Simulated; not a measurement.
# MgO2 (Pa-3): settings compared, part 2 of 2

Earlier steps stand in the parts before.

### 3 Band structure, LDA

input.yaml

```yaml
crystal:
  lattice:
    - [4.82861247, 0.0, 0.0]
    - [0.0, 4.82861247, 0.0]
    - [0.0, 0.0, 4.82861247]
  atoms:
    - { symbol: Mg, position: [0.0, 0.0, 0.0] }
    - { symbol: Mg, position: [0.5, 0.0, 0.5] }
    - { symbol: Mg, position: [0.5, 0.5, 0.0] }
    - { symbol: Mg, position: [0.0, 0.5, 0.5] }
    - { symbol: O, position: [0.58942444, 0.91057556, 0.08942444] }
    - { symbol: O, position: [0.91057556, 0.08942444, 0.58942444] }
    - { symbol: O, position: [0.08942444, 0.58942444, 0.91057556] }
    - { symbol: O, position: [0.41057556, 0.41057556, 0.41057556] }
    - { symbol: O, position: [0.58942444, 0.58942444, 0.58942444] }
    - { symbol: O, position: [0.91057556, 0.41057556, 0.08942444] }
    - { symbol: O, position: [0.08942444, 0.91057556, 0.41057556] }
    - { symbol: O, position: [0.41057556, 0.08942444, 0.91057556] }
hamiltonian:
  xc: lda
  pseudopotentials: { kind: paw }
kpoints:
  mp_grid: { grid: [6, 6, 6] }
  band_path:
    path:
      - [[0.0, 0.0, 0.0], [0.0, 0.5, 0.0], [0.5, 0.5, 0.0], [0.0, 0.0, 0.0], [0.5, 0.5, 0.5], [0.0, 0.5, 0.0]]
      - [[0.5, 0.5, 0.0], [0.5, 0.5, 0.5]]
    npoints: 10
scf:
  occupations: { method: fermi_dirac, width: 0.05 }
  n_extra_bands: 30
output:
  forces: true
  stress: true
  eigenvalues: true
  fatbands: true
  write_density: true
  write_potential: true
  elf: true
  volumetric_format: npy
```

Potentials or basis: built-in PAW.

Started as:

```console
> dft run input.yaml --threads 2 --pin off --max-ram 5120MiB --backend cpu --events-out ev --progress --plain --runs-dir out
```

Run time: 16 s. Hardware: 2 threads of Arm Neoverse V2, shared host; peak memory 0.55 GiB.

Results (log left out):

| Quantity | Value |
| --- | --- |
| Free energy | -12049.6089 eV |
| Pressure | -5.8 GPa |
| Largest force | 0.570 eV/Å |
| Band gap on the k mesh | 3.80 eV, indirect (least direct gap 3.93 eV) |
| Band gap along the path | 3.78 eV, indirect (least direct gap 3.91 eV) |

Forces on the atoms (eV/Å):
```
Mg   0.000  0.000  0.000
Mg   0.000  0.000  0.000
Mg   0.000  0.000  0.000
Mg   0.000  0.000  0.000
O   -0.329  0.329 -0.329
O    0.329 -0.329 -0.329
O   -0.329 -0.329  0.329
O    0.329  0.329  0.329
O   -0.329 -0.329 -0.329
O    0.329  0.329 -0.329
O   -0.329  0.329  0.329
O    0.329 -0.329  0.329
```

Levels at the corners of the path, in eV from the valence-band top:
| point | band 40 | band 41 | band 42 | band 43 | band 44 | band 45 | band 46 | band 47 | band 48 | band 49 |
| --- | --- | --- | --- | --- | --- | --- | --- | --- | --- | --- |
| Γ | -0.51 | -0.51 | -0.51 | 0.00 | 0.00 | 4.41 | 4.44 | 4.44 | 4.44 | 6.36 |
| X | -0.89 | -0.73 | -0.73 | -0.12 | -0.12 | 3.86 | 3.86 | 4.29 | 4.29 | 8.62 |
| M | -0.69 | -0.50 | -0.50 | -0.50 | -0.50 | 4.07 | 4.07 | 4.07 | 4.07 | 9.36 |
| Γ | -0.51 | -0.51 | -0.51 | 0.00 | 0.00 | 4.41 | 4.44 | 4.44 | 4.44 | 6.36 |
| R | -0.75 | -0.57 | -0.57 | -0.57 | -0.57 | 4.36 | 4.36 | 4.36 | 4.36 | 9.24 |
| X | -0.89 | -0.73 | -0.73 | -0.12 | -0.12 | 3.86 | 3.86 | 4.29 | 4.29 | 8.62 |
| M | -0.69 | -0.50 | -0.50 | -0.50 | -0.50 | 4.07 | 4.07 | 4.07 | 4.07 | 9.36 |
| R | -0.75 | -0.57 | -0.57 | -0.57 | -0.57 | 4.36 | 4.36 | 4.36 | 4.36 | 9.24 |

Caveat: the pressure holds a Pulay correction of +1.2 GPa for the finite cutoff; the PAW data sets come from PBE, with cores solved anew for the run's functional, which leaves a small shift of forces and pressure. A hybrid or GW would open this gap; LDA tends to underestimate it.

### 4 Single point, r2SCAN+D4, 8.82 Å³/atom (volume scaled by 0.94)

Edit input.yaml of step 3 so:

```diff
@@ -2,5 +2,5 @@
   lattice:
-    - [4.82861247, 0.0, 0.0]
-    - [0.0, 4.82861247, 0.0]
-    - [0.0, 0.0, 4.82861247]
+    - [4.7300417, 0.0, 0.0]
+    - [0.0, 4.7300417, 0.0]
+    - [0.0, 0.0, 4.7300417]
   atoms:
@@ -19,14 +19,9 @@
 hamiltonian:
-  xc: lda
+  xc: r2scan
   pseudopotentials: { kind: paw }
+  dispersion: d4
 kpoints:
   mp_grid: { grid: [6, 6, 6] }
-  band_path:
-    path:
-      - [[0.0, 0.0, 0.0], [0.0, 0.5, 0.0], [0.5, 0.5, 0.0], [0.0, 0.0, 0.0], [0.5, 0.5, 0.5], [0.0, 0.5, 0.0]]
-      - [[0.5, 0.5, 0.0], [0.5, 0.5, 0.5]]
-    npoints: 10
 scf:
   occupations: { method: fermi_dirac, width: 0.05 }
-  n_extra_bands: 30
 output:
@@ -35,6 +30 @@
   eigenvalues: true
-  fatbands: true
-  write_density: true
-  write_potential: true
-  elf: true
-  volumetric_format: npy
```

Started as:

```console
> dft run input.yaml --threads 2 --pin off --max-ram 5120MiB --backend cpu --events-out ev --progress --plain --runs-dir out
```

Wall time 7.7 s (2 threads of Arm Neoverse V2, shared host); peak memory 0.62 GiB.

It converged, with:

* Free energy: -12256.4470 eV
* Pressure: 9.9 GPa
* Largest force: 0.238 eV/Å
* Band gap on the k mesh: 5.03 eV, indirect (least direct gap 5.19 eV)

Caveat: the PAW data sets come from PBE, with cores solved anew for the run's functional, which leaves a small shift of forces and pressure.

### 5 Single point, r2SCAN+D4, 9.01 Å³/atom (volume scaled by 0.96)

Edit input.yaml of step 4 so:

```diff
@@ -2,5 +2,5 @@
   lattice:
-    - [4.7300417, 0.0, 0.0]
-    - [0.0, 4.7300417, 0.0]
-    - [0.0, 0.0, 4.7300417]
+    - [4.7633529503, 0.0, 0.0]
+    - [0.0, 4.7633529503, 0.0]
+    - [0.0, 0.0, 4.7633529503]
   atoms:
```

Started as:

```console
> dft run input.yaml --threads 2 --pin off --max-ram 5120MiB --backend cpu --events-out ev --progress --plain --runs-dir out
```

Run time: 7.7 s. Hardware: 2 threads of Arm Neoverse V2, shared host; peak memory 0.62 GiB.

It converged, with:

```yaml
Free_energy: -12256.5583 eV
Pressure: 6.0 GPa
Largest_force: 0.082 eV/Å
Band_gap_on_the_k_mesh: 4.90 eV, indirect (least direct gap 5.05 eV)
```

Caveat: the PAW data sets come from PBE, with cores solved anew for the run's functional, which leaves a small shift of forces and pressure.

### 6 Single point, r2SCAN+D4, 9.19 Å³/atom (volume scaled by 0.98)

Edit input.yaml of step 5 so:

```diff
@@ -2,5 +2,5 @@
   lattice:
-    - [4.7633529503, 0.0, 0.0]
-    - [0.0, 4.7633529503, 0.0]
-    - [0.0, 0.0, 4.7633529503]
+    - [4.7962046984, 0.0, 0.0]
+    - [0.0, 4.7962046984, 0.0]
+    - [0.0, 0.0, 4.7962046984]
   atoms:
```

Potentials or basis: built-in PAW.

Started as:

```console
> dft run input.yaml --threads 2 --pin off --max-ram 5120MiB --backend cpu --events-out ev --progress --plain --runs-dir out
```

It took 7.7 s on 2 threads of Arm Neoverse V2, shared host; peak memory 0.62 GiB.

The run converged. Its results:

- Free energy: -12256.6163 eV
- Pressure: 2.4 GPa
- Largest force: 0.062 eV/Å
- Band gap on the k mesh: 4.77 eV, indirect (least direct gap 4.91 eV)

Caveat: the PAW data sets come from PBE, with cores solved anew for the run's functional, which leaves a small shift of forces and pressure.

### 7 Single point, r2SCAN+D4, 9.38 Å³/atom

Edit input.yaml of step 6 so:

```diff
@@ -2,5 +2,5 @@
   lattice:
-    - [4.7962046984, 0.0, 0.0]
-    - [0.0, 4.7962046984, 0.0]
-    - [0.0, 0.0, 4.7962046984]
+    - [4.82861247, 0.0, 0.0]
+    - [0.0, 4.82861247, 0.0]
+    - [0.0, 0.0, 4.82861247]
   atoms:
@@ -30 +30,5 @@
   eigenvalues: true
+  write_density: true
+  write_potential: true
+  elf: true
+  volumetric_format: npy
```

Started as:

```console
> dft run input.yaml --threads 2 --pin off --max-ram 5120MiB --backend cpu --events-out ev --progress --plain --runs-dir out
```

It took 10 s on 2 threads of Arm Neoverse V2, shared host; peak memory 0.63 GiB.

Results (log left out):

- Free energy: -12256.6269 eV
- Pressure: -0.8 GPa
- Largest force: 0.197 eV/Å
- Band gap on the k mesh: 4.65 eV, indirect (least direct gap 4.78 eV)

Caveat: the PAW data sets come from PBE, with cores solved anew for the run's functional, which leaves a small shift of forces and pressure.

### 8 Single point, r2SCAN+D4, 9.57 Å³/atom (volume scaled by 1.02)

Edit input.yaml of step 7 so:

```diff
@@ -2,5 +2,5 @@
   lattice:
-    - [4.82861247, 0.0, 0.0]
-    - [0.0, 4.82861247, 0.0]
-    - [0.0, 0.0, 4.82861247]
+    - [4.860590968, 0.0, 0.0]
+    - [0.0, 4.860590968, 0.0]
+    - [0.0, 0.0, 4.860590968]
   atoms:
```

Started as:

```console
> dft run input.yaml --threads 2 --pin off --max-ram 5120MiB --backend cpu --events-out ev --progress --plain --runs-dir out
```

It took 10 s on 2 threads of Arm Neoverse V2, shared host; peak memory 0.64 GiB.

It converged, with:

* Free energy: -12256.5942 eV
* Pressure: -3.8 GPa
* Largest force: 0.323 eV/Å
* Band gap on the k mesh: 4.53 eV, indirect (least direct gap 4.65 eV)

Caveat: the PAW data sets come from PBE, with cores solved anew for the run's functional, which leaves a small shift of forces and pressure.

### 9 Single point, r2SCAN+D4, 9.76 Å³/atom (volume scaled by 1.04)

Edit input.yaml of step 8 so:

```diff
@@ -2,5 +2,5 @@
   lattice:
-    - [4.860590968, 0.0, 0.0]
-    - [0.0, 4.860590968, 0.0]
-    - [0.0, 0.0, 4.860590968]
+    - [4.8921541314, 0.0, 0.0]
+    - [0.0, 4.8921541314, 0.0]
+    - [0.0, 0.0, 4.8921541314]
   atoms:
@@ -30,5 +30 @@
   eigenvalues: true
-  write_density: true
-  write_potential: true
-  elf: true
-  volumetric_format: npy
```

Potentials or basis: built-in PAW.

Started as:

```console
> dft run input.yaml --threads 2 --pin off --max-ram 5120MiB --backend cpu --events-out ev --progress --plain --runs-dir out
```

Wall time 8.1 s (2 threads of Arm Neoverse V2, shared host); peak memory 0.63 GiB.

The run converged. Its results:

| Quantity | Value |
| --- | --- |
| Free energy | -12256.5227 eV |
| Pressure | -6.4 GPa |
| Largest force | 0.440 eV/Å |
| Band gap on the k mesh | 4.42 eV, indirect (least direct gap 4.53 eV) |

Caveat: the PAW data sets come from PBE, with cores solved anew for the run's functional, which leaves a small shift of forces and pressure.

### 10 Single point, r2SCAN+D4, 9.94 Å³/atom (volume scaled by 1.06)

Edit input.yaml of step 9 so:

```diff
@@ -2,5 +2,5 @@
   lattice:
-    - [4.8921541314, 0.0, 0.0]
-    - [0.0, 4.8921541314, 0.0]
-    - [0.0, 0.0, 4.8921541314]
+    - [4.9233151889, 0.0, 0.0]
+    - [0.0, 4.9233151889, 0.0]
+    - [0.0, 0.0, 4.9233151889]
   atoms:
@@ -30 +30,5 @@
   eigenvalues: true
+  write_density: true
+  write_potential: true
+  elf: true
+  volumetric_format: npy
```

Started as:

```console
> dft run input.yaml --threads 2 --pin off --max-ram 5120MiB --backend cpu --events-out ev --progress --plain --runs-dir out
```

It took 10 s on 2 threads of Arm Neoverse V2, shared host; peak memory 0.64 GiB.

Results (log left out):

- Free energy: -12256.4164 eV
- Pressure: -8.0 GPa
- Largest force: 0.549 eV/Å
- Band gap on the k mesh: 4.31 eV, indirect (least direct gap 4.42 eV)

Caveat: the PAW data sets come from PBE, with cores solved anew for the run's functional, which leaves a small shift of forces and pressure.

### 11 Equation of state, r2SCAN+D4

Potentials or basis: built-in PAW.

No new run: the results of the series are fitted here.

Results:

```
Equilibrium volume                        : 9.33 Å³/atom
Bulk modulus at fixed shape and positions : 156 GPa
Pressure derivative of the bulk modulus   : 4.2
```

Energy against volume, from the lowest point:
| volume (Å³/atom) | energy (meV/atom) |
| --- | --- |
| 8.819 | 14.98 |
| 9.007 | 5.72 |
| 9.194 | 0.88 |
| 9.382 | 0.00 |
| 9.569 | 2.72 |
| 9.757 | 8.68 |
| 9.945 | 17.54 |

Caveat: the cell was scaled at fixed shape and fractional positions, which overstates the stiffness of a crystal with free parameters, most of all of layers and chains; the PAW data sets were made with another functional, which shifts forces and pressure a little.

### 12 Overview

| task | level | cutoff (eV) | points for each segment of the path | gap on the mesh (eV) | pressure (GPa) | largest force (eV/Å) |
| --- | --- | --- | --- | --- | --- | --- |
| band structure | PBEsol | 420 | 10 | 3.87 | 0.4 | 0.36 |
| band structure | LDA | 420 | 10 | 3.80 | -5.8 | 0.57 |
| equation of state | r2SCAN+D4 | 500 | - | - | - | - |

Alike in all rows: potentials or basis built-in PAW; no spin polarisation; cell as given; k mesh 6 × 6 × 6; smearing fermi-dirac 0.05 eV.

Caveats: the PAW data sets come from PBE, with cores solved anew for the run's functional, which leaves a small shift of forces and pressure (some runs); the cell was scaled at fixed shape and fractional positions, which overstates the stiffness of a crystal with free parameters, most of all of layers and chains (some runs); the PAW data sets were made with another functional, which shifts forces and pressure a little (some runs).

Absolute energies hang on the potentials; compare differences alone.
